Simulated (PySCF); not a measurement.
**CfO₂⁻: structure of the quartet**

Aim: relax CfO₂⁻ as a quartet from a hand-made side-on geometry, check by its vibrations whether the end is a minimum, and collect its spectrum and constants.

Method: PBE0, basis Cf Stuttgart RSC 1997 with ECP60, O def2-TZVP, scalar-relativistic core potentials, no spin–orbit coupling, density fitting; program: PySCF 2.14.0.

## 1. The starting structure

3 atoms, charge -1, spin multiplicity 4.

Bond lengths: Cf1–O2 2.356 Å, Cf1–O3 2.356 Å, O2–O3 1.400 Å. Angles: O2–Cf1–O3 34.6°, Cf1–O2–O3 72.7°, Cf1–O3–O2 72.7°.

Coordinates in bohr (charge -1 multiplicity 4):
```
Cf    0.0000    0.0000   -0.4805
O     1.3228    0.0000    3.7711
O    -1.3228    0.0000    3.7711
```

## 2. Relaxing the quartet from the side-on start

The steps below are one call of a driver around PySCF. For each, scf.py gives the equivalent set-up of the SCF; relaxations use the driver's own optimiser. Before each start the driver seeks the lowest SCF state from one or more starting densities and follows internal instabilities, so scf.py alone need not reach the same state.

Launch:

```sh
> OMP_NUM_THREADS=8 python axn.py task.json out
```

The program finds C2v symmetry in the start, which this walk keeps. The walk stops when the largest gradient is under 0.0003 Eh/bohr and the energy has settled too.

scf.py reads:

```python
from pyscf import gto, scf, dft
mol = gto.M(atom='''
Cf     0.000000     0.000000    -0.254253
O      0.700000    -0.000000     1.995564
O     -0.700000     0.000000     1.995564''',
    basis={'Cf': 'Stuttgart RSC 1997', 'O': 'def2-TZVP'},
    ecp={'Cf': 'Stuttgart RSC 1997'},
    charge=-1, spin=3)
mf = dft.UKS(mol, xc='PBE0')
mf.grids.atom_grid = (50, 194)
aux = {'Cf': 'AutoAux', 'O': 'def2-universal-JKFIT'}  # AutoAux: made from the orbital basis by basis_set_exchange (get_aux=1)
mf = mf.density_fit(auxbasis=aux)
mf.conv_tol = 1e-08
mf.diis_space = 10
mf.max_cycle = 60
mf.verbose = 4
mf.kernel()
```

Energy and gradient, step by step:

| step | energy (Eh) | change (kJ/mol) | largest symmetric gradient (Eh/bohr) |
| --- | --- | --- | --- |
| 0 | -883.310813 | 0.00 | 0.05687 |
| 1 | -883.314577 | -9.88 | 0.03597 |
| 2 | -883.315675 | -12.77 | 0.00777 |
| 3 | -883.315757 | -12.98 | 0.00126 |
| 4 | -883.315765 | -13.00 | 0.00070 |
| 5 | -883.315768 | -13.01 | 0.00043 |
| 6 | -883.315768 | -13.01 | 0.00010 |

The walk needed 28 s of wall time on 8 threads of Arm Neoverse V2, shared host.

Geometry (Å) and forces (eV/Å) at some steps:

```
step 0
Cf   0.000   0.000  -0.254   0.000   0.000  -0.206
O    0.700   0.000   1.996  -2.924   0.000   0.103
O   -0.700   0.000   1.996   2.924   0.000   0.103
step 1
Cf   0.000   0.000  -0.270   0.000   0.000  -0.109
O    0.641   0.000   2.003   1.850   0.000   0.055
O   -0.641   0.000   2.003  -1.850   0.000   0.055
step 3
Cf   0.000   0.000  -0.271   0.000   0.000  -0.065
O    0.659   0.000   2.004  -0.041   0.000   0.032
O   -0.659   0.000   2.004   0.041   0.000   0.032
step 6
Cf   0.000   0.000  -0.277   0.000   0.000   0.000
O    0.659   0.000   2.007   0.005   0.000   0.000
O   -0.659   0.000   2.007  -0.005   0.000   0.000
```

It settles in C2v symmetry, 13.0 kJ/mol below the start, after 6 steps: Cf–O 2.376 Å (×2), O–O 1.318 Å; Cf–O–O 73.9° (×2), O–Cf–O 32.2°.

## 3. Frequencies

The point is checked on the finer grid, and tightened if its gradient asks for it. The Hessian and the dipole derivatives come from central differences of analytic gradients, with steps of 0.02 bohr.

scf.py, as its differences from that of step 2:

```diff
@@ -3,3 +3,3 @@
-Cf     0.000000     0.000000    -0.254253
-O      0.700000    -0.000000     1.995564
-O     -0.700000     0.000000     1.995564''',
+Cf     0.000000    -0.000000    -0.259129
+O      0.658754    -0.000000     2.025722
+O     -0.658754     0.000000     2.025722''',
@@ -10 +10 @@
-mf.grids.atom_grid = (50, 194)
+mf.grids.atom_grid = (75, 302)
@@ -13 +13 @@
-mf.conv_tol = 1e-08
+mf.conv_tol = 1e-10
```

The driver hands on the density of the step before, so the log starts near convergence.

SCF at the final geometry:

```text
init E= -883.315750315175
[... the frontier-level lines of each cycle are left out ...]
cycle= 1 E= -883.315750315163  delta_E= 1.21e-11  |g|= 1.31e-05  |ddm|= 2.76e-05
cycle= 2 E= -883.315750315059  delta_E= 1.04e-10  |g|= 3.21e-05  |ddm|= 7.31e-05
cycle= 3 E= -883.315750315193  delta_E= -1.34e-10  |g|= 7.79e-07  |ddm|= 5.29e-05
cycle= 4 E= -883.315750315197  delta_E= -3.87e-12  |g|= 6.87e-07  |ddm|= 4.26e-06
Extra cycle  E= -883.3157503152  delta_E= -3.64e-12  |g|= 1.04e-06  |ddm|= 2.81e-06
converged SCF energy = -883.3157503152  <S^2> = 4.7555596  2S+1 = 4.4746216
```

The whole step took 71 s.

Geometry: C2v; Cf–O 2.378 Å (×2), O–O 1.318 Å; Cf–O–O 73.9° (×2), O–Cf–O 32.2°.

Modes, for the most abundant isotopes:

| symmetry | ω (cm⁻¹) | IR (km/mol) | μ (u) |
| --- | --- | --- | --- |
| a1 | 280 | 122 | 17.89 |
| b2 | 284 | 0.2 | 16.14 |
| a1 | 1252 | 19.5 | 16.00 |

No imaginary mode, so this is a minimum.

Constants and moments:

| Property | Result |
| --- | --- |
| Dipole moment about the centre of mass | 0.69 D |
| Highest occupied level | 0.22 eV |
| Lowest empty level | 1.49 eV |
| Rotational constants | 1.214, 0.1138, 0.1041 cm⁻¹ |
| Zero-point energy | 10.9 kJ/mol |
| Principal polarisabilities | 992.1, 1025.4, 1092.2 bohr³ |
| Principal traceless quadrupole moments about the centre of mass | -20.50, 9.60, 10.90 D Å |
| Entropy at 298.15 K and 1 bar (electronic part: spin only) | 299.3 J/(mol K) |
| Heat capacity Cp at 298.15 K | 48.3 J/(mol K) |
| Enthalpy at 298.15 K above 0 K | 12.28 kJ/mol |
| Rotational symmetry number | 2 |
| Spin squared ⟨S²⟩ | 4.756 |

Populations by atom (charges in e):

| atom | Mulliken | Löwdin | polar tensor | spin (Mulliken) | Mayer order to Cf1 |
| --- | --- | --- | --- | --- | --- |
| Cf1 | -0.41 | -0.54 | -0.30 | 4.02 | – |
| O2,3 | -0.29 | -0.23 | -0.35 | -0.51 | 0.30 |

Mulliken populations on Cf1 (outside its core potential): s 5.95, p 12.13, d 10.32, f 10.01.

## 4. Results

| quantity | value |
| --- | --- |
| minimum | broken-symmetry (Ms = 3/2), C2v |
| geometry | Cf–O 2.378 Å (×2), O–O 1.318 Å; Cf–O–O 73.9° (×2), O–Cf–O 32.2° |
| wavenumbers (cm⁻¹) | 280 (a1), 284 (b2), 1252 (a1) |
| dipole moment (centre of mass) | 0.69 D |
| highest occupied, lowest empty level (either spin) | 0.22, 1.49 eV |
| polar-tensor charge of Cf1 | -0.30 e |
| zero-point energy | 10.9 kJ/mol |
| entropy at 298.15 K | 299.3 J/(mol K) |
| ⟨S²⟩ | 4.756 |

In words: The side-on start keeps its C2v symmetry and ends in a minimum. The determinant is spin-contaminated (⟨S²⟩ = 4.76 against 3.75), so it is no pure spin state. In the infrared the band at 280 cm⁻¹ (a1) leads. Only this shape and spin were tried, so other structures or states may lie lower. The determinant is spin-contaminated (⟨S²⟩ = 4.76, pure value 3.75). The highest occupied level lies above zero: either self-interaction error lifts it or the extra electron is not bound, and the basis holds it in place. One determinant may miss the lowest occupation of an open d or f shell. The basis has no diffuse functions, which an anion would want. A two-component treatment could change these values noticeably.

The search up to here took 2.5 min.
